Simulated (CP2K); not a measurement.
# CH5BClN (SMILES CNBCl) at GFN2-xTB

Aim: the energy change on altering one bond length of CH5BClN at GFN2-xTB, from 2 runs. 

The calculation is run with CP2K 2026.2.

2 further runs of the same task are left out: 1 that didn't finish, 1 set aside as unsound or not needed.

## (1) The system as given

CH5BClN: 9 atoms, total charge 0, spin state singlet. SMILES: `CNBCl`. The coordinates come from a PBE0-D4/def2-TZVP relaxation. This is one conformer, not always the lowest.

Bond lengths: C1–N2 1.445 Å, N2–B3 1.381 Å, B3–Cl4 1.771 Å, C1–H5 1.094 Å, C1–H6 1.094 Å, C1–H7 1.090 Å, N2–H8 1.009 Å, B3–H9 1.192 Å. Some angles: C1–N2–B3 126.0°, N2–B3–Cl4 119.6°, C1–N2–H8 115.0°, B3–N2–H8 119.0°, N2–C1–H5 111.4°, N2–C1–H6 111.4°, N2–C1–H7 109.2°, N2–B3–H9 121.5°, Cl4–B3–H9 118.9°, H5–C1–H6 108.3°.

## (2) A single-point energy at GFN2-xTB

The input, qs.inp:

```
&GLOBAL
  PROJECT qs
  RUN_TYPE ENERGY
  PRINT_LEVEL MEDIUM
&END GLOBAL
&FORCE_EVAL
  METHOD QUICKSTEP
  &DFT
    &QS
      METHOD XTB
      EPS_DEFAULT 1.0E-10
      &XTB
        GFN_TYPE TBLITE
        &TBLITE
          METHOD GFN2
        &END TBLITE
        CHECK_ATOMIC_CHARGES F
      &END XTB
    &END QS
    &POISSON
      PERIODIC NONE
      POISSON_SOLVER ANALYTIC
    &END POISSON
    &SCF
      SCF_GUESS ATOMIC
      EPS_SCF 1.0E-07
      MAX_SCF 150
      ADDED_MOS 4
      &DIAGONALIZATION
        ALGORITHM STANDARD
      &END DIAGONALIZATION
      &MIXING
        METHOD DIRECT_P_MIXING
        ALPHA 0.4
      &END MIXING
      &SMEAR ON
        METHOD FERMI_DIRAC
        ELECTRONIC_TEMPERATURE [K] 300
      &END SMEAR
    &END SCF
    &PRINT
      &MOMENTS
        PERIODIC F
        REFERENCE COM
        MAX_MOMENT 1
      &END MOMENTS
      &MO ON
        ENERGIES T
        OCCUPATION_NUMBERS T
        NDIGITS 6
        &EACH
          QS_SCF 0
        &END EACH
        ADD_LAST NUMERIC
      &END MO
      &HIRSHFELD OFF
      &END HIRSHFELD
    &END PRINT
  &END DFT
  &SUBSYS
    &CELL
      ABC 14.8 14.7 15.9
      PERIODIC NONE
    &END CELL
    &COORD
      C      0.510100     0.482100    -0.973400
      N     -0.407900    -0.226000    -0.111700
      B     -0.261100    -0.415200     1.248200
      Cl    -1.495300    -1.314500     2.144800
      H      0.907000    -0.170400    -1.756500
      H      0.027900     1.338900    -1.452800
      H      1.346700     0.849900    -0.380000
      H     -1.220500    -0.605500    -0.573900
      H      0.681600     0.014200     1.838200
    &END COORD
    &TOPOLOGY
      &CENTER_COORDINATES
      &END CENTER_COORDINATES
    &END TOPOLOGY
  &END SUBSYS
&END FORCE_EVAL
```

Run with:

```console
OMP_NUM_THREADS=1 cp2k.psmp -i qs.inp > qs.out 2>&1
```

Standard output, cut to the lines that bear on the results:

```text
CP2K| version string:                                       CP2K version 2026.2
[...]
 GLOBAL| Method name                                                        CP2K
[...]
 GLOBAL| Run type                                                         ENERGY
[...]
                             - Atoms:                                          9
[...]
                             - Spherical basis functions:                     26
[...]
 Number of electrons:                                                         24
[...]
  *** SCF run converged in    19 steps ***
[...]
  Fermi energy:                                                -0.23480475132256
[...]
 TB_DIPOLE| Moment [Debye]          1.47474004       1.48409684      -3.09916808
 TB_DIPOLE| Derivative [a.u.]       0.00000000       0.00000000       0.00000000
[...]
 ENERGY| Total FORCE_EVAL ( QS ) energy [hartree]            -13.460251611125521
[...]
```

It took 1.1 s on 1 thread of Intel Xeon Platinum 8259CL at 2.50GHz (Skylake/Cascade Lake), shared host; peak memory 0.19 GiB.

## (3) The distorted shape, same level

The input, gas.inp:

```
&force_eval
  method Quickstep
  &dft
    charge 0
    multiplicity 1
    &qs
      method XTB
      eps_default 1.0E-10
      &xtb
        gfn_type TBLITE
        &tblite
          method GFN2
        &end tblite
        check_atomic_charges F
      &end xtb
    &end qs
    ! isolated system
    &poisson
      periodic NONE
      poisson_solver ANALYTIC
    &end poisson
    &scf
      scf_guess ATOMIC
      eps_scf 1.0E-07
      max_scf 150
      added_mos 4
      &diagonalization
        algorithm STANDARD
      &end diagonalization
      &mixing
        method DIRECT_P_MIXING
        alpha 0.4
      &end mixing
      &smear ON
        method FERMI_DIRAC
        electronic_temperature [K] 300
      &end smear
    &end scf
    ! extra output
    &print
      &moments
        periodic F
        reference COM
        max_moment 1
      &end moments
      &mo ON
        energies T
        occupation_numbers T
        ndigits 6
        &each
          qs_scf 0
        &end each
        add_last NUMERIC
      &end mo
      &hirshfeld OFF
      &end hirshfeld
    &end print
  &end dft
  ! structure
  &subsys
    &cell
      abc [angstrom] 14.8 14.7 16.1
      periodic NONE
    &end cell
    &coord
      C      0.488085     0.510473    -1.177338
      N     -0.429915    -0.197627    -0.315638
      B     -0.261100    -0.415200     1.248200
      Cl    -1.495300    -1.314500     2.144800
      H      0.884985    -0.142027    -1.960438
      H      0.005885     1.367273    -1.656738
      H      1.324685     0.878273    -0.583938
      H     -1.242515    -0.577127    -0.777838
      H      0.681600     0.014200     1.838200
    &end coord
    &topology
      &center_coordinates
      &end center_coordinates
    &end topology
  &end subsys
&end force_eval

&global
  project gas
  run_type ENERGY
  print_level MEDIUM
&end global
```

Run with:

```console
OMP_NUM_THREADS=1 cp2k.psmp -i gas.inp -o gas.out
```

Standard output, cut to the lines that bear on the results:

```text
CP2K| version string:                                       CP2K version 2026.2
[...]
 GLOBAL| Method name                                                        CP2K
[...]
 GLOBAL| Run type                                                         ENERGY
[...]
                             - Atoms:                                          9
[...]
                             - Spherical basis functions:                     26
[...]
 Number of electrons:                                                         24
[...]
  *** SCF run converged in    22 steps ***
[...]
  Fermi energy:                                                -0.26928722336303
[...]
 TB_DIPOLE| Moment [Debye]          1.29463095       1.22449205      -2.33245892
 TB_DIPOLE| Derivative [a.u.]       0.00000000       0.00000000       0.00000000
[...]
 ENERGY| Total FORCE_EVAL ( QS ) energy [hartree]            -13.436291175287767
[...]
```

Wall time 1.2 s (1 thread of Intel Xeon Platinum 8259CL at 2.50GHz (Skylake/Cascade Lake), shared host); peak memory 0.19 GiB.

## (4) Summary of results

At GFN2-xTB:

```
                                                         quantity          value
                                        first shape: total energy   -13.46025 Eh
           first shape: dipole moment (from atomic charges alone)         3.74 D
                                         first shape: HOMO energy      -10.89 eV
                                         first shape: LUMO energy       -5.49 eV
                                       first shape: HOMO–LUMO gap        5.39 eV
                                   first shape: dispersion energy  -10.49 kJ/mol
                                    distorted shape: total energy   -13.43629 Eh
       distorted shape: dipole moment (from atomic charges alone)         2.94 D
                                     distorted shape: HOMO energy      -10.57 eV
                                     distorted shape: LUMO energy       -6.43 eV
                                   distorted shape: HOMO–LUMO gap        4.14 eV
                               distorted shape: dispersion energy  -10.23 kJ/mol
energy change with the N2–B3 bond stretched from 1.381 to 1.588 Å       0.652 eV
```

**Reading.** With the N2–B3 bond stretched from 1.381 to 1.588 Å the energy rises by 0.65 eV (62.9 kJ/mol). The first shape isn't relaxed at this level, so the change isn't measured from a minimum. The dipole (first shape) comes from point charges on the atoms alone, without atomic dipoles, so it is partial. The dipole (distorted shape) comes from point charges on the atoms alone, without atomic dipoles, so it is partial.
